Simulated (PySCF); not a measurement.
# CH₁₁NOSi₃: runs on many settings

Which settings matter for CH₁₁NOSi₃ (`C[Si@](N)([SiH3])O[SiH3]`), and how do bad ones show?

Programs: PySCF 2.14.0, with density-fitted response routines of our own. Each step states its level of theory. These are calculated values for one molecule in the gas phase, unless marked as measured. Atoms count from 0, in the outputs and in this text.

**1. The starting structure**

17 atoms, charge 0, multiplicity 1; geometry from: GFN2-xTB.

Bonds of the start (Å): C0–Si1 1.90, Si1–N2 1.73, Si1–Si3 2.31, Si1–O4 1.64, O4–Si5 1.61, C0–H6 1.09, C0–H7 1.09, C0–H8 1.09, N2–H9 1.01, N2–H10 1.01, Si3–H11 1.47, Si3–H12 1.47, Si3–H13 1.47, Si5–H14 1.46, Si5–H15 1.46, Si5–H16 1.46.

**2. Nuclear shieldings: PBE0/pcSseg-1**

The job: settings as JSON, then the geometry in Å.

```
{"job": {"kind": "nmr", "xc": "PBE0", "basis": "pcSseg-1"}, "charge": 0, "multiplicity": 1}
C     -0.922546    -1.815167    -0.357573
Si    -0.435232    -0.044930     0.142802
N     -0.554370    -0.016772     1.872985
Si    -1.500967     1.635128    -1.031312
O      1.150030     0.185768    -0.184431
Si     2.741772     0.007498     0.014660
H     -1.993725    -1.970030    -0.269102
H     -0.427100    -2.553742     0.266178
H     -0.647889    -2.016485    -1.388778
H     -0.101604     0.732277     2.372753
H     -1.437956    -0.229749     2.306102
H     -1.476275     1.482614    -2.491138
H     -2.925971     1.704298    -0.666939
H     -0.982378     2.983879    -0.761172
H      3.182934     1.109161     0.871878
H      3.034525    -1.286166     0.630282
H      3.289754     0.104449    -1.337104
```

With the program's defaults for keys left out, this is: GIAO PBE0/pcSseg-1 NMR shielding, non-relativistic, gas phase.

On the command line:

```sh
$ OMP_NUM_THREADS=1 python probes_run.py task.json out
```

One launch serves the whole session: the jobs run in the order shown.

Standard output:

```text
coarse grid: 14928 points
cycle   1  E = -1042.4829608618  dE =  3.335e-01  |g| = 8.759e-01  |ddm| = 3.640e+00
cycle   2  E = -1042.2693092117  dE =  2.137e-01  |g| = 1.360e+00  |ddm| = 1.822e+00
cycle   3  E = -1042.6242485553  dE = -3.549e-01  |g| = 1.337e-01  |ddm| = 1.317e+00
cycle   4  E = -1042.6273367085  dE = -3.088e-03  |g| = 5.429e-02  |ddm| = 1.420e-01
cycle   5  E = -1042.6279654455  dE = -6.287e-04  |g| = 1.177e-02  |ddm| = 5.572e-02
cycle   6  E = -1042.6279949532  dE = -2.951e-05  |g| = 3.544e-03  |ddm| = 1.536e-02
cycle   7  E = -1042.6279976856  dE = -2.732e-06  |g| = 7.040e-04  |ddm| = 3.421e-03
final grid: 128280 points
cycle   8  E = -1042.6679472348  dE = -1.405e-05  |g| = 9.982e-03  |ddm| = 1.837e-02
cycle   9  E = -1042.6679235952  dE =  2.364e-05  |g| = 1.493e-02  |ddm| = 1.826e-02
cycle  10  E = -1042.6679663708  dE = -4.278e-05  |g| = 1.150e-03  |ddm| = 1.130e-02
cycle  11  E = -1042.6679666452  dE = -2.743e-07  |g| = 1.951e-04  |ddm| = 1.120e-03
cycle  12  E = -1042.6679666535  dE = -8.286e-09  |g| = 4.908e-05  |ddm| = 2.310e-04
cycle  13  E = -1042.6679666539  dE = -4.466e-10  |g| = 2.013e-05  |ddm| = 5.721e-05
converged SCF energy = -1042.6679666539

GIAO shielding tensors (ppm)
atom      isotropic    diamagn.    paramagn.     s11        s22        s33       span
  0 C      180.724     256.705     -75.981    170.793    175.550    195.829     25.036
  1 Si     349.865     880.252    -530.388    323.566    358.271    367.757     44.191
  2 N      231.818     319.477     -87.659    198.612    244.125    252.717     54.105
  3 Si     475.991     881.282    -405.290    465.510    474.404    488.059     22.550
  4 O      297.106     401.028    -103.922    241.856    304.984    344.477    102.621
  5 Si     395.783     880.476    -484.693    360.078    362.337    464.933    104.856
  6 H       31.682      31.181       0.501     28.085     29.048     37.913      9.828
  7 H       31.164      31.874      -0.711     27.279     28.845     37.368     10.089
  8 H       31.478      32.164      -0.687     27.839     28.975     37.619      9.781
  9 H       30.977      32.454      -1.477     24.413     27.360     41.156     16.743
 10 H       31.413      31.639      -0.226     24.865     27.117     42.258     17.392
 11 H       28.426      29.922      -1.496     25.169     26.343     33.767      8.598
 12 H       28.678      29.667      -0.989     25.478     26.577     33.979      8.501
 13 H       28.490      30.003      -1.514     25.338     26.456     33.676      8.338
 14 H       26.592      29.650      -3.059     22.822     25.014     31.939      9.117
 15 H       26.472      29.700      -3.228     22.850     25.135     31.432      8.583
 16 H       26.620      29.466      -2.846     22.894     24.927     32.039      9.145
```

It took 24 s on 1 thread of Arm Neoverse V1, shared host; peak memory 0.87 GiB.

Shifts follow as δ = σ(reference) − σ, with reference shieldings (ppm) from runs at the same level and on the same kind of geometry: 1H TMS 31.72, 13C TMS 186.9, 29Si TMS 349.2, 15N NH3 267.7, 17O H2O 336.1. The references are single molecules in the gas phase, so shifts against H2O, NH3, PH3, H3PO4 or CFCl3 are not on the usual liquid scales and can be off by tens of ppm. Atoms listed in one row are averaged.

| atoms | environment | σ (ppm) | δ (ppm) | δ scaled to CDCl3 |
| --- | --- | --- | --- | --- |
| C0 | methyl carbon bonded to Si | 180.7 | 6.2 | 4.1 |
| H14, H15, H16 | hydrogen on a silicon bonded to O | 26.56 | 5.16 | – |
| H11, H12, H13 | hydrogen on a silicon bonded to Si | 28.53 | 3.19 | – |
| H9, H10 | hydrogen on a nitrogen bonded to Si | 31.20 | 0.52 | – |
| H6, H7, H8 | hydrogen on a methyl carbon bonded to Si | 31.44 | 0.28 | 0.37 |
| Si1 | silicon bonded to C, N, O, Si | 349.9 | -0.7 | – |
| Si5 | silicon bonded to O, 3 H | 395.8 | -46.6 | – |
| Si3 | silicon bonded to Si, 3 H | 476.0 | -126.8 | – |
| N2 | nitrogen bonded to Si, 2 H | 231.8 | 35.9 | – |
| O4 | oxygen bonded to 2 Si | 297.1 | 39.0 | – |

The scaled column applies a straight-line fit of computed shieldings to shifts measured in CDCl3 (root-mean-square error 0.16 ppm for H, 1.9 ppm for C).

The run also stored atomic charges by several schemes (e):

| atoms | Mulliken | IAO | Hirshfeld | ESP fit |
| --- | --- | --- | --- | --- |
| C0 | -0.64 | -0.74 | -0.22 | -0.56 |
| Si1 | 0.97 | 1.14 | 0.40 | 0.84 |
| N2 | -0.64 | -0.85 | -0.32 | -1.02 |
| Si3 | 0.13 | 0.21 | 0.19 | -0.06 |
| O4 | -0.74 | -0.89 | -0.30 | -0.46 |
| Si5 | 0.73 | 0.89 | 0.39 | 0.60 |

Mayer bond orders: C0–Si1 0.92, Si1–N2 0.99, Si1–Si3 0.89, Si1–O4 0.89, O4–Si5 0.94.

**3. Ultraviolet spectrum: PBE0/def2-SVPD**

Same as in step 2 but for these lines:

```diff
@@ -1,2 +1,2 @@
-{"job": {"kind": "nmr", "xc": "PBE0", "basis": "pcSseg-1"}, "charge": 0, "multiplicity": 1}
+{"job": {"kind": "uv", "xc": "PBE0", "basis": "def2-SVPD", "nstates": 6, "ntriplets": 2}, "charge": 0, "multiplicity": 1}
 C     -0.922546    -1.815167    -0.357573
```

Method: TDDFT PBE0/def2-SVPD, vertical, gas phase, core orbitals frozen in the response.

Standard output:

```text
coarse grid: 14928 points
cycle   1  E = -1042.0618471194  dE =  2.987e-01  |g| = 8.280e-01  |ddm| = 5.853e+00
cycle   2  E = -1041.8360143214  dE =  2.258e-01  |g| = 1.334e+00  |ddm| = 2.768e+00
cycle   3  E = -1042.1970070933  dE = -3.610e-01  |g| = 1.271e-01  |ddm| = 1.657e+00
cycle   4  E = -1042.2000071996  dE = -3.000e-03  |g| = 5.538e-02  |ddm| = 2.343e-01
cycle   5  E = -1042.2007011727  dE = -6.940e-04  |g| = 1.224e-02  |ddm| = 1.038e-01
cycle   6  E = -1042.2007380149  dE = -3.684e-05  |g| = 3.106e-03  |ddm| = 2.409e-02
cycle   7  E = -1042.2007403238  dE = -2.309e-06  |g| = 6.422e-04  |ddm| = 5.622e-03
final grid: 128280 points
cycle   8  E = -1042.3311888795  dE = -1.446e-05  |g| = 9.065e-03  |ddm| = 8.511e-02
cycle   9  E = -1042.3311668988  dE =  2.198e-05  |g| = 1.378e-02  |ddm| = 2.620e-02
cycle  10  E = -1042.3312062083  dE = -3.931e-05  |g| = 1.085e-03  |ddm| = 1.584e-02
cycle  11  E = -1042.3312064868  dE = -2.784e-07  |g| = 1.135e-04  |ddm| = 1.577e-03
cycle  12  E = -1042.3312064897  dE = -2.920e-09  |g| = 5.626e-05  |ddm| = 3.858e-04
cycle  13  E = -1042.3312064905  dE = -7.876e-10  |g| = 1.793e-05  |ddm| = 1.136e-04
converged SCF energy = -1042.3312064905

Static polarisability (au): isotropic 105.627, principal 97.302 103.217 116.363

Singlet excitations
state   eV       nm        f      main configurations
  1   6.0365    205.4   0.03283   H->L 0.89
  2   6.1937    200.2   0.05575   H->L+1 0.94
  3   6.4638    191.8   0.04575   H->L+2 0.90
  4   7.1257    174.0   0.01050   H-1->L 0.83
  5   7.2403    171.2   0.07096   H->L+3 0.58, H->L+5 0.14, H-1->L+1 0.13
  6   7.3248    169.3   0.00647   H-1->L+1 0.47, H->L+4 0.21

Triplet excitations (Tamm-Dancoff, eV): 5.5142 5.5934
```

Run time: 36 s. Hardware: 1 thread of Arm Neoverse V1, shared host; peak memory 0.94 GiB.

Frontier orbitals and where they lie:

| orbital | eV | atoms |
| --- | --- | --- |
| HOMO−3 | -9.31 | Si5 18 %, Si3 14 %, H15 14 % |
| HOMO−2 | -8.69 | O4 36 %, Si5 19 %, H16 14 % |
| HOMO−1 | -8.34 | N2 26 %, O4 23 %, Si1 9 % |
| HOMO | -7.14 | N2 38 %, Si3 17 %, Si1 15 % |
| LUMO | 0.03 | Si5 21 %, Si1 14 %, Si3 13 % |
| LUMO+1 | 0.22 | Si3 24 %, Si1 18 %, N2 8 % |
| LUMO+2 | 0.36 | Si3 30 %, Si1 15 %, C0 10 % |

With each of the 6 states as a Gaussian band of 0.4 eV half-width at 1/e, the curve within the window shown has maxima at 199 nm (ε 4,600), 172 nm (ε 3,600) L/(mol cm). Beyond the last state computed it falls off for lack of states. The curve at chosen wavelengths:

```csv
nm,ε (L/mol/cm)
163,1380
166,2380
168,2993
171,3526
173,3541
176,3153
179,2615
181,2370
184,2336
186,2544
189,3102
192,3761
194,4150
197,4534
199,4617
202,4460
205,4011
207,3595
210,2884
212,2402
215,1735
218,1181
220,886
223,551
225,390
228,224
```

Further results of this job:

| property | computed |
| --- | --- |
| dipole moment (D) | 1.28 |
| polarisability (Å³) | 15.65 |
| HOMO–LUMO gap (eV) | 7.17 |
| −ε(HOMO) (eV) | 7.14 |

**4. NMR shieldings: PBE0/3-21G**

Same as in step 3 but for these lines:

```diff
@@ -1,2 +1,2 @@
-{"job": {"kind": "uv", "xc": "PBE0", "basis": "def2-SVPD", "nstates": 6, "ntriplets": 2}, "charge": 0, "multiplicity": 1}
+{"job": {"kind": "nmr", "xc": "PBE0", "basis": "3-21G", "pop": true, "scf": {"max_cycle": 5}}, "charge": 0, "multiplicity": 1}
 C     -0.922546    -1.815167    -0.357573
```

Method: GIAO PBE0/3-21G NMR shielding, non-relativistic, gas phase.

Standard output:

```text
final grid: 128280 points
cycle   1  E = -1037.0102842349  dE = -1.994e-01  |g| = 8.156e-01  |ddm| = 3.597e+00
cycle   2  E = -1036.8175676353  dE =  1.927e-01  |g| = 1.273e+00  |ddm| = 2.348e+00
cycle   3  E = -1037.1342355919  dE = -3.167e-01  |g| = 1.380e-01  |ddm| = 1.648e+00
cycle   4  E = -1037.1379505533  dE = -3.715e-03  |g| = 5.469e-02  |ddm| = 2.065e-01
cycle   5  E = -1037.1385911552  dE = -6.406e-04  |g| = 1.117e-02  |ddm| = 8.145e-02
SCF not converged, last energy = -1037.1385911552
```

Run time: 2.6 s. Hardware: 1 thread of Arm Neoverse V1, shared host; peak memory 0.56 GiB.

Why it failed: The cap of 5 cycles ended the SCF at a gradient of 1.1e-02. The remedy is to raise the cap. Numbers printed on the way are no properties of the molecule.

**5. J couplings: PBE0/pcSseg-0**

Same as in step 4 but for these lines:

```diff
@@ -1,2 +1,2 @@
-{"job": {"kind": "nmr", "xc": "PBE0", "basis": "3-21G", "pop": true, "scf": {"max_cycle": 5}}, "charge": 0, "multiplicity": 1}
+{"job": {"kind": "j", "xc": "PBE0", "basis": "pcSseg-0", "scf": {"max_cycle": 69}}, "charge": 1, "multiplicity": 1}
 C     -0.922546    -1.815167    -0.357573
```

Method: PBE0/pcSseg-0.

Standard output:

```text
RuntimeError: Electron number 73 and spin 0 are not consistent
Note mol.spin = 2S = Nalpha - Nbeta, not 2S+1
```

It took 0.03 s on 1 thread of Arm Neoverse V1, shared host.

**What went wrong.** Charge and multiplicity don't fit the number of electrons: an even count needs an odd multiplicity, and the reverse. Cure: mend the charge or the multiplicity.

[end of part 1 of 2]
